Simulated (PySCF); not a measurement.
# MP2/6-31G(d,p) (spherical functions) run of CH5BClN (SMILES NCBCl)

What is the vertical ionisation energy of CH5BClN at MP2/6-31G** (spherical functions)? Input form: a Python script.

The calculation is run with PySCF 2.14.0.

## (1) Starting point

CH5BClN: 9 atoms, total charge 0, spin state singlet. As SMILES, `NCBCl`. The shape is that of a PBE0-D4/def2-TZVP optimisation. This is one conformer, not always the lowest.

Bond lengths: N1–C2 1.444 Å, C2–B3 1.549 Å, B3–Cl4 1.749 Å, N1–H5 1.011 Å, N1–H6 1.010 Å, C2–H7 1.112 Å, C2–H8 1.100 Å, B3–H9 1.193 Å. Some angles: N1–C2–B3 117.7°, C2–B3–Cl4 121.6°, N1–C2–H7 114.9°, N1–C2–H8 110.4°, B3–C2–H7 102.2°, B3–C2–H8 106.9°, C2–N1–H5 111.5°, C2–N1–H6 112.1°, C2–B3–H9 121.4°, Cl4–B3–H9 116.9°.

## (2) A single-point energy at MP2/6-31G(d,p) (spherical functions)

File run.py:

```python
from pyscf import gto, mp

system = gto.M(
    atom=[
    ('N', (-0.982500, 0.902000, 0.103600)),
    ('C', (0.104400, 0.053300, 0.532000)),
    ('B', (0.577300, -1.055600, -0.440200)),
    ('Cl', (0.054200, -1.097200, -2.108100)),
    ('H', (-0.910300, 1.129300, -0.878900)),
    ('H', (-1.020500, 1.764600, 0.627600)),
    ('H', (1.053500, 0.586400, 0.761400)),
    ('H', (-0.145900, -0.439400, 1.483000)),
    ('H', (1.358200, -1.889700, -0.097600)),
],
    basis='6-31g**',
    verbose=3,
    max_memory=1860,
)

myscf = system.RHF()
myscf.conv_tol = 1e-10
myscf.kernel()
if not myscf.converged:
    myscf = myscf.newton().run(myscf.mo_coeff, myscf.mo_occ)

pt = mp.MP2(myscf, frozen=8).run()
etot = pt.e_tot
print('Final energy', etot)
```

The run is started by

```bash
OMP_NUM_THREADS=1 python run.py
```

Log:

```text
converged SCF energy = -579.42595373713
E(RMP2) = -579.949411943277  E_corr = -0.523458206146749
E(SCS-RMP2) = -579.945421769117  E_corr = -0.5194680319869
Final energy -579.9494119432771
```

Run time: 2.2 s. Hardware: 1 thread of Arm Neoverse V1, shared host; peak memory 0.19 GiB.

## (3) The doublet cation, same level

File input.py:

```python
from pyscf import gto, scf, mp

molecule = gto.M(
    atom=[
    ('N', (-0.982500, 0.902000, 0.103600)),
    ('C', (0.104400, 0.053300, 0.532000)),
    ('B', (0.577300, -1.055600, -0.440200)),
    ('Cl', (0.054200, -1.097200, -2.108100)),
    ('H', (-0.910300, 1.129300, -0.878900)),
    ('H', (-1.020500, 1.764600, 0.627600)),
    ('H', (1.053500, 0.586400, 0.761400)),
    ('H', (-0.145900, -0.439400, 1.483000)),
    ('H', (1.358200, -1.889700, -0.097600)),
],
    charge=1,
    basis='6-31g**',
    verbose=3,
    max_memory=1860,
    spin=1,
)

mf = scf.UHF(molecule)
mf.conv_tol = 1e-10
mf.kernel()
if not mf.converged:
    mf = mf.newton().run(mf.mo_coeff, mf.mo_occ)

pt = mp.MP2(mf, frozen=8).run()
e_tot = pt.e_tot
print('E = %.10f Eh' % e_tot)
```

The run is started by

```bash
OMP_NUM_THREADS=1 python input.py
```

Log:

```text
converged SCF energy = -579.122682060941  <S^2> = 0.7604535  2S+1 = 2.0104263
E(UMP2) = -579.605941911684  E_corr = -0.483259850743907
E(SCS-UMP2) = -579.603391694632  E_corr = -0.480709633691382
E = -579.6059419117 Eh
```

It took 3.6 s on 1 thread of Arm Neoverse V1, shared host; peak memory 0.2 GiB.

## (4) Results

Level: MP2/6-31G** (spherical functions), 8 core orbitals frozen.

```
                                                                  quantity          value
                                             singlet CH5BClN: total energy  -579.94941 Eh
                     singlet CH5BClN: dipole moment (Hartree–Fock density)         2.18 D
                      singlet CH5BClN: HOMO energy (Hartree–Fock orbitals)      -10.56 eV
                      singlet CH5BClN: LUMO energy (Hartree–Fock orbitals)        2.92 eV
                    singlet CH5BClN: HOMO–LUMO gap (Hartree–Fock orbitals)       13.48 eV
              singlet CH5BClN: correlation energy (8 core orbitals frozen)     -523.5 mEh
                                              doublet cation: total energy  -579.60594 Eh
doublet cation: HOMO energy (Hartree–Fock orbitals) (highest over α and β)      -16.75 eV
 doublet cation: LUMO energy (Hartree–Fock orbitals) (lowest over α and β)       -6.13 eV
               doublet cation: correlation energy (8 core orbitals frozen)     -483.3 mEh
                         doublet cation: ⟨S²⟩ of the reference determinant          0.760
                        vertical ionisation energy (to the doublet cation)       9.346 eV
```

What this shows: The vertical ionisation energy comes to 9.35 eV (902 kJ/mol). Mulliken charges (singlet CH5BClN) of the mean-field density run from -0.71 on N1 to +0.38 on B3; they depend strongly on the basis.
